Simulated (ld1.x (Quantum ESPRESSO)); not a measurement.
# An RRKJ potential for silver, from input to tests

Do these settings give a usable potential? It is generated, then checked for transferability, scattering, ghosts and hardness.

Method: ld1.x (Quantum ESPRESSO) 7.5, PBEsol, scalar-relativistic.

**1. The atom and the settings**

Typed settings, in words:

- element: silver (Ag, Z = 47)
- type: norm-conserving RRKJ (Kleinman–Bylander form)
- frozen core: [Ar] 3d10
- valence charge: 19
- reference configuration: 4s2 4p6 4d9 5s2 5p0
- partial waves: 4s (bound): rc 0.85 bohr; 4p (bound): rc 1.50 bohr; 4d (bound): rc 1.00 bohr
- occupied shells without a wave: 5s
- local potential: the d channel
- core correction: not asked for

The nodes and maxima of the atom's own shells, from an earlier all-electron run, set the scale for the radii.

All-electron outer shells of the reference configuration (PBEsol, scalar-relativistic, ld1.x):

| shell | level (eV) | outermost node (bohr) | outermost maximum (bohr) |
| --- | --- | --- | --- |
| 3p | -561.67 | 0.15 | 0.32 |
| 3d | -362.97 | – | 0.27 |
| 4s | -99.10 | 0.44 | 0.82 |
| 4p | -62.48 | 0.44 | 0.87 |
| 4d | -10.71 | 0.43 | 1.03 |
| 5s | -5.59 | 1.10 | 2.40 |
| 5p | -1.19 | 1.24 | 3.32 |

**2. The generation run**

Ag.in reads:

```
 &input
   title='Ag', zed=47., rel=1, dft='PBESOL', iswitch=3,
   config='[Kr] 4d9 5s2 5p0',
   nld=3, rlderiv=1.65, eminld=-9.0, emaxld=5.0, deld=0.04
 /
 &inputp
   pseudotype=2, tm=.false., rho0=0.005, lloc=2,
   nlcc=.false.,
   file_pseudopw='Ag.UPF', file_wfcaegen='ae.wfc', file_wfcncgen='nc.wfc', file_beta='beta', file_chi='chi'
 /
3
4S  1  0   2.00   0.00  0.85  0.85  0.0
4P  2  1   6.00   0.00  1.50  1.50  0.0
4D  3  2   9.00   0.00  1.00  1.00  0.0
 &test
   configts(1)='4s2 4p6 4d9 5s2 5p0'
 /
```

Command:

```
$ ld1.x < Ag.in > Ag.out
```

Output in Ag.out (without the banner and most projector matrices):

```text
     Program LD1 v.7.5
     --------------------------- All-electron run ----------------------------

     Ag
     scalar relativistic calculation

     atomic number is 47.00
     dft =PBESOL   lsd =0 sic =0 latt =0  beta=0.20 tr2=1.0E-14
     Exchange-correlation= PBESOL
                           (   1   4  10   8   0   0   0)
     mesh =1237 r(mesh) =  99.46963 a.u. xmin = -7.00 dx = 0.01250
     1 Ry =  13.60569312 eV, c = 137.03599908

     n l     nl                  e(Ry)          e(Ha)          e(eV)
     1 0     1S 1( 2.00)     -1861.0296      -930.5148    -25320.5977
     2 0     2S 1( 2.00)      -274.3138      -137.1569     -3732.2297
     2 1     2P 1( 6.00)      -246.1294      -123.0647     -3348.7611
     3 0     3S 1( 2.00)       -50.5370       -25.2685      -687.5905
     3 1     3P 1( 6.00)       -41.2819       -20.6410      -561.6689
     4 0     4S 1( 2.00)        -7.2836        -3.6418       -99.0984
     4 1     4P 1( 6.00)        -4.5925        -2.2962       -62.4840
     3 2     3D 1(10.00)       -26.6776       -13.3388      -362.9675
     4 2     4D 1( 9.00)        -0.7871        -0.3935       -10.7086
     5 0     5S 1( 2.00)        -0.4111        -0.2055        -5.5929
     5 1     5P 1( 0.00)        -0.0876        -0.0438        -1.1924

     final scf error:  8.6E-15 reached in  31 iterations

     Etot =  -10626.712334 Ry,   -5313.356167 Ha, -144583.786919 eV

     Ekin =   11039.375970 Ry,    5519.687985 Ha,  150198.361720 eV
     Encl =  -25679.145124 Ry,  -12839.572562 Ha, -349382.568221 eV
     Eh   =    4305.646558 Ry,    2152.823279 Ha,   58581.305764 eV
     Exc  =    -292.589738 Ry,    -146.294869 Ha,   -3980.886182 eV

     normalization and overlap integrals

     s(1S/1S) =  1.000000  <r> =   0.0311  <r2> =    0.0013  r(max) =   0.0202
     s(2S/2S) =  1.000000  <r> =   0.1350  <r2> =    0.0215  r(max) =   0.1136
     s(2P/2P) =  1.000000  <r> =   0.1177  <r2> =    0.0169  r(max) =   0.0907
     s(3S/3S) =  1.000000  <r> =   0.3688  <r2> =    0.1556  r(max) =   0.3328
     s(3P/3P) =  1.000000  <r> =   0.3678  <r2> =    0.1571  r(max) =   0.3246
     s(4S/4S) =  1.000000  <r> =   0.9092  <r2> =    0.9369  r(max) =   0.8186
     s(4P/4P) =  1.000000  <r> =   0.9954  <r2> =    1.1359  r(max) =   0.8714
     s(3D/3D) =  1.000000  <r> =   0.3459  <r2> =    0.1425  r(max) =   0.2725
     s(4D/4D) =  1.000000  <r> =   1.3552  <r2> =    2.2480  r(max) =   1.0252
     s(5S/5S) =  1.000000  <r> =   2.9443  <r2> =   10.0295  r(max) =   2.3985
     s(5P/5P) =  1.000000  <r> =   4.5243  <r2> =   24.7322  r(max) =   3.3196

     ------------------------ End of All-electron run ------------------------

     --------------------- Generating NC pseudopotential ---------------------

      Generating local pot.: lloc=2, matching radius rcloc =   1.0000

      Wfc   4S  rcut= 0.861  Estimated cut-off energy=       61.48 Ry
      Using 4 Bessel functions for this wfc, rho(0) = 0.005
      This function has    0 nodes for 0 < r <    0.861

      Wfc   4P  rcut= 1.492  Estimated cut-off energy=       82.43 Ry
      This function has    0 nodes for 0 < r <    1.492

     ------------------- End of pseudopotential generation -------------------

     [... the all-electron block is printed once more ...]


     Computing logarithmic derivative in   1.65885
     Message from routine run_pseudo:
     Warning: convergence not achieved
     Computing logarithmic derivative in   1.65885
     Computing the partial wave expansion
     R is outside the sphere for l=    0 j= 0.00
     R is outside the sphere for l=    1 j= 0.00
       no projector for channel:   2

     ---------------------- Testing the pseudopotential ----------------------

     Ag
     scalar relativistic calculation

     atomic number is 47.00   valence charge is 19.00
     dft =PBESOL   lsd =0 sic =0 latt =0  beta=0.20 tr2=1.0E-14
     mesh =1237 r(mesh) =  99.46963 xmin = -7.00 dx = 0.01250

     n l     nl             e AE (Ry)        e PS (Ry)    De AE-PS (Ry)
     1 0     4S   1( 2.00)       -7.28360       -7.28369        0.00009
     2 1     4P   1( 6.00)       -4.59249       -4.59249       -0.00000
     3 2     4D   1( 9.00)       -0.78707       -0.78699       -0.00008
     2 0     5S   1( 2.00)       -0.41107       -0.41151        0.00044
     3 1     5P   1( 0.00)       -0.08764       -0.09015        0.00251

     eps = 3.1E-11  iter =201

     Etot =  -10626.712334 Ry,   -5313.356167 Ha, -144583.786919 eV
     Etotps =  -293.224823 Ry,    -146.612411 Ha,   -3989.526951 eV

     Ekin =     107.659934 Ry,      53.829967 Ha,    1464.788023 eV
     Encl =    -640.573607 Ry,    -320.286803 Ha,   -8715.447914 eV
     Ehrt =     251.583837 Ry,     125.791918 Ha,    3422.972479 eV
     Ecxc =     -27.095016 Ry,     -13.547508 Ha,    -368.646477 eV
     Epseu=      15.200030 Ry,       7.600015 Ha,     206.806937 eV

     ---------------------- End of pseudopotential test ----------------------
```

Wall time 3.3 s (1 thread of Intel Xeon 6975P-C, shared host). This counts the later configuration tests of the new file too.

Partial waves on a coarse radial grid (AE all-electron, PS pseudo):

| r (bohr) | 4s AE | 4s PS |
| --- | --- | --- |
| 0.075 | 0.4084 | 0.0142 |
| 0.150 | 0.0650 | 0.0360 |
| 0.225 | -0.5489 | 0.0814 |
| 0.300 | -0.6659 | 0.1725 |
| 0.375 | -0.3771 | 0.3241 |
| 0.450 | 0.0719 | 0.5295 |
| 0.525 | 0.5088 | 0.7577 |
| 0.600 | 0.8514 | 0.9659 |
| 0.675 | 1.0776 | 1.1196 |
| 0.750 | 1.1961 | 1.2056 |
| 0.825 | 1.2279 | 1.2283 |
| 0.900 | 1.1976 | 1.1976 |
| 0.975 | 1.1267 | 1.1267 |
| 1.050 | 1.0321 | 1.0321 |
| 1.125 | 0.9268 | 0.9268 |
| 1.200 | 0.8196 | 0.8196 |
| 1.275 | 0.7160 | 0.7160 |
| 1.350 | 0.6195 | 0.6195 |
| 1.425 | 0.5318 | 0.5318 |
| 1.500 | 0.4537 | 0.4537 |
| 1.575 | 0.3850 | 0.3850 |
| 1.650 | 0.3252 | 0.3252 |
| 1.725 | 0.2738 | 0.2738 |
| 1.800 | 0.2297 | 0.2297 |
| 1.875 | 0.1923 | 0.1923 |
| 1.950 | 0.1605 | 0.1605 |

**3. Testing the new file in other configurations**

Ag.test.in reads:

```
 &input
   title='Ag', zed=47., rel=1, dft='PBESOL', iswitch=2,
   config='[Kr] 4d9 5s2 5p0'
 /
 &test
   file_pseudo='Ag.UPF', nconf=8,
   configts(1)='4s2 4p6 4d9 5s2 5p0',
   configts(2)='4s2 4p6 4d10 5s1 5p0',
   configts(3)='4s2 4p6 4d10 5s0 5p0',
   configts(4)='4s2 4p6 4d9 5s0 5p0',
   configts(5)='4s2 4p5 4d10 5s1 5p0',
   configts(6)='4s2 4p6 4d10 5s0 5p1',
   configts(7)='4s2 4p6 4d9 5s1 5p0',
   configts(8)='4s2 4p6 4d10 5s0.5 5p0'
 /
```

Command:

```
$ ld1.x < Ag.test.in > Ag.test.out
```

Ag.test.out, the pseudopotential blocks, each with the warnings that came before it:

```text
     Warning: convergence not achieved
     ---------------------- Testing the pseudopotential ----------------------

     Ag
     scalar relativistic calculation

     atomic number is 47.00   valence charge is 19.00
     dft =PBESOL   lsd =0 sic =0 latt =0  beta=0.20 tr2=1.0E-14
     mesh =1237 r(mesh) =  99.46963 xmin = -7.00 dx = 0.01250

     n l     nl             e AE (Ry)        e PS (Ry)    De AE-PS (Ry)
     1 0     4S   1( 2.00)       -7.28360       -7.28369        0.00009
     2 1     4P   1( 6.00)       -4.59249       -4.59249       -0.00000
     3 2     4D   1( 9.00)       -0.78707       -0.78699       -0.00008
     2 0     5S   1( 2.00)       -0.41107       -0.41151        0.00044
     3 1     5P   1( 0.00)       -0.08764       -0.09015        0.00251

     eps = 8.2E-11  iter =201

     Etot =  -10626.712334 Ry,   -5313.356167 Ha, -144583.786919 eV
     Etotps =  -293.224823 Ry,    -146.612411 Ha,   -3989.526951 eV

     Ekin =     107.659934 Ry,      53.829967 Ha,    1464.788023 eV
     Encl =    -640.573607 Ry,    -320.286803 Ha,   -8715.447914 eV
     Ehrt =     251.583837 Ry,     125.791918 Ha,    3422.972479 eV
     Ecxc =     -27.095016 Ry,     -13.547508 Ha,    -368.646477 eV
     Epseu=      15.200030 Ry,       7.600015 Ha,     206.806937 eV

     ---------------------- End of pseudopotential test ----------------------

     Warning: convergence not achieved
     ---------------------- Testing the pseudopotential ----------------------

     Ag
     [...]
     n l     nl             e AE (Ry)        e PS (Ry)    De AE-PS (Ry)
     1 0     4S   1( 2.00)       -6.98002       -6.98114        0.00112
     2 1     4P   1( 6.00)       -4.30063       -4.30135        0.00072
     3 2     4D   1(10.00)       -0.54776       -0.54801        0.00025
     2 0     5S   1( 1.00)       -0.32490       -0.32533        0.00043
     3 1     5P   1( 0.00)       -0.04913       -0.05060        0.00147

     eps = 8.4E-11  iter =201

     Etot =  -10627.010055 Ry,   -5313.505027 Ha, -144587.837622 eV
     Etotps =  -293.522142 Ry,    -146.761071 Ha,   -3993.572191 eV
     dEtot_ae =      -0.297721 Ry
     dEtot_ps =      -0.297320 Ry,   Delta E=      -0.000402 Ry

     [...]
     ---------------------- End of pseudopotential test ----------------------

     Warning: convergence not achieved
     ---------------------- Testing the pseudopotential ----------------------

     Ag
     [...]
     n l     nl             e AE (Ry)        e PS (Ry)    De AE-PS (Ry)
     1 0     4S   1( 2.00)       -7.58383       -7.58546        0.00163
     2 1     4P   1( 6.00)       -4.90698       -4.90810        0.00112
     3 2     4D   1(10.00)       -1.14970       -1.15027        0.00058
     2 0     5S   1( 0.00)       -0.82558       -0.82632        0.00073
     3 1     5P   1( 0.00)       -0.45342       -0.45731        0.00389

     eps = 7.9E-11  iter =201

     Etot =  -10626.440783 Ry,   -5313.220392 Ha, -144580.092288 eV
     Etotps =  -292.952183 Ry,    -146.476091 Ha,   -3985.817497 eV
     dEtot_ae =       0.271550 Ry
     dEtot_ps =       0.272640 Ry,   Delta E=      -0.001089 Ry

     [...]
     ---------------------- End of pseudopotential test ----------------------

     Warning: convergence not achieved
     ---------------------- Testing the pseudopotential ----------------------

     Ag
     [...]
     n l     nl             e AE (Ry)        e PS (Ry)    De AE-PS (Ry)
     1 0     4S   1( 2.00)       -8.63571       -8.63658        0.00087
     2 1     4P   1( 6.00)       -5.94656       -5.94730        0.00074
     3 2     4D   1( 9.00)       -2.12305       -2.12356        0.00050
     2 0     5S   1( 0.00)       -1.52198       -1.52304        0.00106
     3 1     5P   1( 0.00)       -1.04282       -1.05106        0.00823  !

     eps = 7.7E-12  iter =201

     Etot =  -10624.815478 Ry,   -5312.407739 Ha, -144557.978885 eV
     Etotps =  -291.326180 Ry,    -145.663090 Ha,   -3963.694597 eV
     dEtot_ae =       1.896856 Ry
     dEtot_ps =       1.898643 Ry,   Delta E=      -0.001787 Ry

     [...]
     ---------------------- End of pseudopotential test ----------------------

     Warning: convergence not achieved
     ---------------------- Testing the pseudopotential ----------------------

     Ag
     [...]
     n l     nl             e AE (Ry)        e PS (Ry)    De AE-PS (Ry)
     1 0     4S   1( 2.00)       -8.02134       -8.02318        0.00184
     2 1     4P   1( 5.00)       -5.32050       -5.32332        0.00282
     3 2     4D   1(10.00)       -1.47862       -1.47853       -0.00009
     2 0     5S   1( 1.00)       -0.94823       -0.94901        0.00078
     3 1     5P   1( 0.00)       -0.53518       -0.54101        0.00583  !

     eps = 1.4E-10  iter =201

     Etot =  -10622.218415 Ry,   -5311.109207 Ha, -144522.644035 eV
     Etotps =  -288.725896 Ry,    -144.362948 Ha,   -3928.315944 eV
     dEtot_ae =       4.493919 Ry
     dEtot_ps =       4.498926 Ry,   Delta E=      -0.005007 Ry

     [...]
     ---------------------- End of pseudopotential test ----------------------

     Warning: convergence not achieved
     ---------------------- Testing the pseudopotential ----------------------

     Ag
     [...]
     n l     nl             e AE (Ry)        e PS (Ry)    De AE-PS (Ry)
     1 0     4S   1( 2.00)       -7.12957       -7.12779       -0.00178
     2 1     4P   1( 6.00)       -4.45148       -4.44929       -0.00219
     3 2     4D   1(10.00)       -0.69492       -0.69245       -0.00247
     2 0     5S   1( 0.00)       -0.42467       -0.42335       -0.00132
     3 1     5P   1( 1.00)       -0.12339       -0.12402        0.00063

     eps = 9.9E-11  iter =201

     Etot =  -10626.721252 Ry,   -5313.360626 Ha, -144583.908254 eV
     Etotps =  -293.234783 Ry,    -146.617392 Ha,   -3989.662473 eV
     dEtot_ae =      -0.008918 Ry
     dEtot_ps =      -0.009961 Ry,   Delta E=       0.001043 Ry

     [...]
     ---------------------- End of pseudopotential test ----------------------

     Warning: convergence not achieved
     ---------------------- Testing the pseudopotential ----------------------

     Ag
     [...]
     n l     nl             e AE (Ry)        e PS (Ry)    De AE-PS (Ry)
     1 0     4S   1( 2.00)       -7.91671       -7.91718        0.00047
     2 1     4P   1( 6.00)       -5.22682       -5.22716        0.00034
     3 2     4D   1( 9.00)       -1.41528       -1.41548        0.00020
     2 0     5S   1( 1.00)       -0.93976       -0.94049        0.00072
     3 1     5P   1( 0.00)       -0.53214       -0.53732        0.00518  !

     eps = 2.4E-11  iter =201

     Etot =  -10626.042498 Ry,   -5313.021249 Ha, -144574.673338 eV
     Etotps =  -292.554288 Ry,    -146.277144 Ha,   -3980.403863 eV
     dEtot_ae =       0.669836 Ry
     dEtot_ps =       0.670535 Ry,   Delta E=      -0.000699 Ry

     [...]
     ---------------------- End of pseudopotential test ----------------------

     Warning: convergence not achieved
     ---------------------- Testing the pseudopotential ----------------------

     Ag
     [...]
     n l     nl             e AE (Ry)        e PS (Ry)    De AE-PS (Ry)
     1 0     4S   1( 2.00)       -7.26883       -7.27020        0.00137
     2 1     4P   1( 6.00)       -4.59070       -4.59161        0.00092
     3 2     4D   1(10.00)       -0.83643       -0.83684        0.00041
     2 0     5S   1( 0.50)       -0.56645       -0.56703        0.00058
     3 1     5P   1( 0.00)       -0.23895       -0.24160        0.00266

     eps = 9.4E-12  iter =201

     Etot =  -10626.788108 Ry,   -5313.394054 Ha, -144584.817875 eV
     Etotps =  -293.299896 Ry,    -146.649948 Ha,   -3990.548372 eV
     dEtot_ae =      -0.075774 Ry
     dEtot_ps =      -0.075073 Ry,   Delta E=      -0.000701 Ry

     [...]
     ---------------------- End of pseudopotential test ----------------------
```

The tests as a table, with energies relative to 4s2 4p6 4d9 5s2 5p0. A star marks tests that logged a warning.

| valence configuration | charge | ΔE all-electron (eV) | error AE − PS (meV) |
| --- | --- | --- | --- |
| 4s2 4p6 4d10 5s1 5p0 * | 0 | -4.051 | -5.5 |
| 4s2 4p6 4d10 5s0 5p0 * | +1 | 3.695 | -15 |
| 4s2 4p6 4d9 5s0 5p0 * | +2 | 25.808 | -24 |
| 4s2 4p5 4d10 5s1 5p0 * | +1 | 61.143 | -68 |
| 4s2 4p6 4d10 5s0 5p1 * | 0 | -0.121 | +14 |
| 4s2 4p6 4d9 5s1 5p0 * | +1 | 9.114 | -9.5 |
| 4s2 4p6 4d10 5s0.5 5p0 * | +0.5 | -1.031 | -9.5 |

**4. Scattering by logarithmic derivatives**

Taken from the files of the generation run. The phase is arctan(r·u′/u) with u = r·R, unwrapped, with energies in Ry. A pole is an energy at which the radial function vanishes at the test radius. The pseudo phase is shifted by a multiple of π to meet the all-electron one at the reference energy. Levels narrower than the energy grid can be missing from the poles. The last column is the largest difference on the grid between −1 and +1 Ry.

| channel | radius (bohr) | reference (Ry) | poles AE | poles PS | window around the reference with phases within 0.05 rad (Ry) | largest difference near zero (rad) |
| --- | --- | --- | --- | --- | --- | --- |
| s | 1.66 | -7.28 | -6.76 | -6.76 | the whole range | 0.002 |
| p | 1.66 | -4.59 | -3.74 | -3.74 | below 2.3 | 0.014 |
| d | 1.66 | -0.79 | 1.05 | 1.04 | the whole range | 0.001 |

Phases (rad) along the scan:

| E (Ry) | p AE | p PS | d AE | d PS |
| --- | --- | --- | --- | --- |
| -9.00 | 1.314 | 1.314 | 1.359 | 1.359 |
| -8.52 | 1.298 | 1.298 | 1.352 | 1.352 |
| -8.04 | 1.278 | 1.278 | 1.344 | 1.344 |
| -7.56 | 1.252 | 1.251 | 1.335 | 1.335 |
| -7.08 | 1.214 | 1.213 | 1.325 | 1.325 |
| -6.60 | 1.155 | 1.154 | 1.314 | 1.314 |
| -6.12 | 1.047 | 1.046 | 1.301 | 1.300 |
| -5.64 | 0.783 | 0.780 | 1.285 | 1.285 |
| -5.16 | -0.147 | -0.150 | 1.266 | 1.266 |
| -4.68 | -1.162 | -1.162 | 1.243 | 1.243 |
| -4.20 | -1.456 | -1.456 | 1.213 | 1.213 |
| -3.72 | -1.574 | -1.575 | 1.173 | 1.173 |
| -3.24 | -1.640 | -1.641 | 1.117 | 1.116 |
| -2.76 | -1.685 | -1.686 | 1.030 | 1.029 |
| -2.28 | -1.720 | -1.721 | 0.878 | 0.877 |
| -1.80 | -1.749 | -1.752 | 0.567 | 0.566 |
| -1.32 | -1.777 | -1.780 | -0.106 | -0.107 |
| -0.84 | -1.804 | -1.809 | -0.857 | -0.857 |
| -0.36 | -1.833 | -1.839 | -1.230 | -1.230 |
| 0.12 | -1.864 | -1.873 | -1.407 | -1.407 |
| 0.60 | -1.899 | -1.911 | -1.508 | -1.508 |
| 1.08 | -1.941 | -1.958 | -1.575 | -1.575 |
| 1.56 | -1.992 | -2.017 | -1.625 | -1.625 |
| 2.04 | -2.057 | -2.095 | -1.665 | -1.667 |
| 2.52 | -2.144 | -2.203 | -1.701 | -1.703 |
| 3.00 | -2.263 | -2.361 | -1.734 | -1.737 |
| 3.48 | -2.436 | -2.601 | -1.768 | -1.771 |
| 3.96 | -2.690 | -2.956 | -1.803 | -1.808 |
| 4.44 | -3.040 | -3.388 | -1.842 | -1.849 |
| 4.92 | -3.436 | -3.770 | -1.888 | -1.897 |

**5. Plane-wave convergence, by spherical Bessel functions**

This step uses the generator's waves and projectors in a separate script. Basis: spherical Bessel functions vanishing at 20 bohr, q² up to the cutoff; potential fixed at the reference.

All-electron valence levels (Ry): 4s -7.2836, 5s -0.4111, 4p -4.5925, 5p -0.0876, 4d -0.7871. The lowest levels of each channel (Ry) by cutoff; the last column sums, over occupied levels, occupation times the distance from the level at 400 Ry. A positive value at high cutoff is not a bound level.

| cutoff (Ry) | s #1 | s #2 | p #1 | p #2 | d #1 | f #1 | Σ f·Δε (mRy) |
| --- | --- | --- | --- | --- | --- | --- | --- |
| 8 | -5.3785 | -0.2542 | -2.5924 | -0.0216 | 0.0543 | 0.1126 | 23697.0 |
| 21 | -5.8925 | -0.2863 | -4.4353 | -0.0790 | -0.3087 | 0.1126 | 8280.9 |
| 50 | -7.1423 | -0.3944 | -4.5916 | -0.0901 | -0.7498 | 0.1126 | 657.4 |
| 90 | -7.2499 | -0.4077 | -4.5924 | -0.0901 | -0.7838 | 0.1126 | 104.7 |
| 180 | -7.2792 | -0.4111 | -4.5925 | -0.0901 | -0.7869 | 0.1126 | 11.0 |
| 200 | -7.2817 | -0.4113 | -4.5925 | -0.0901 | -0.7869 | 0.1126 | 5.3 |
| 260 | -7.2835 | -0.4115 | -4.5925 | -0.0901 | -0.7870 | 0.1126 | 0.5 |
| 350 | -7.2837 | -0.4115 | -4.5925 | -0.0901 | -0.7870 | 0.1126 | 0.2 |
| 400 | -7.2837 | -0.4115 | -4.5925 | -0.0901 | -0.7870 | 0.1126 | 0.0 |

The sum stays within 10 mRy from 200 Ry and within 1 mRy from 260 Ry. The sum leaves out empty levels, which can need more. Ghost test: no level below the all-electron spectrum of its channel (s, p, d, f tested).

**6. Summary of results**

| quantity | value |
| --- | --- |
| cutoffs for 10 and 1 mRy, occupied levels | 200 Ry and 260 Ry |
| bound ghosts | none found |
| largest test error (AE − PS) | -68 meV, for 4s2 4p5 4d10 5s1 5p0 (one of 8 tests with a warning) |
| largest phase difference near zero energy, channels read | 0.014 rad |

The worst unpolarised test, 4s2 4p5 4d10 5s1 5p0, is off by 68 meV on 61.1 eV; by total energies transferability rates as fair. That test lies far up in energy; among those under 40 eV, nearer to bonding, the largest error is 24 meV. By its cutoff, 200 Ry for the looser tolerance, it is very hard. The slowest occupied level is 4s: taken alone it needs 230 Ry to come within 1 mRy, against 160 Ry for 5s. The Bessel-basis test finds no level below the valence levels. Near zero energy the phases of the channels with partial waves agree within 0.014 rad. These are tests on the free atom; a crystal test is still owed.
